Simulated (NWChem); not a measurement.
|  | SMILES | formula | geometry optimised at |
|---|---|---|---|
| A | C(Cl)(Br)Br | CHBr2Cl | PBE0/def2-SVP |
| B | S(F)(=O)F | SOF2 | PBE0/def2-SVP |
| C | Cl/C=C/Cl | C2H2Cl2 | PBE0/def2-SVP |
| D | ClBr | BrCl | PBE0/def2-SVP |

Question: Rank by dipole moment, lowest first, as NWChem gives it at M06-2X/def2-TZVPD.

Answer: C (0.00 D), D (0.46 D), A (0.96 D), B (1.83 D)
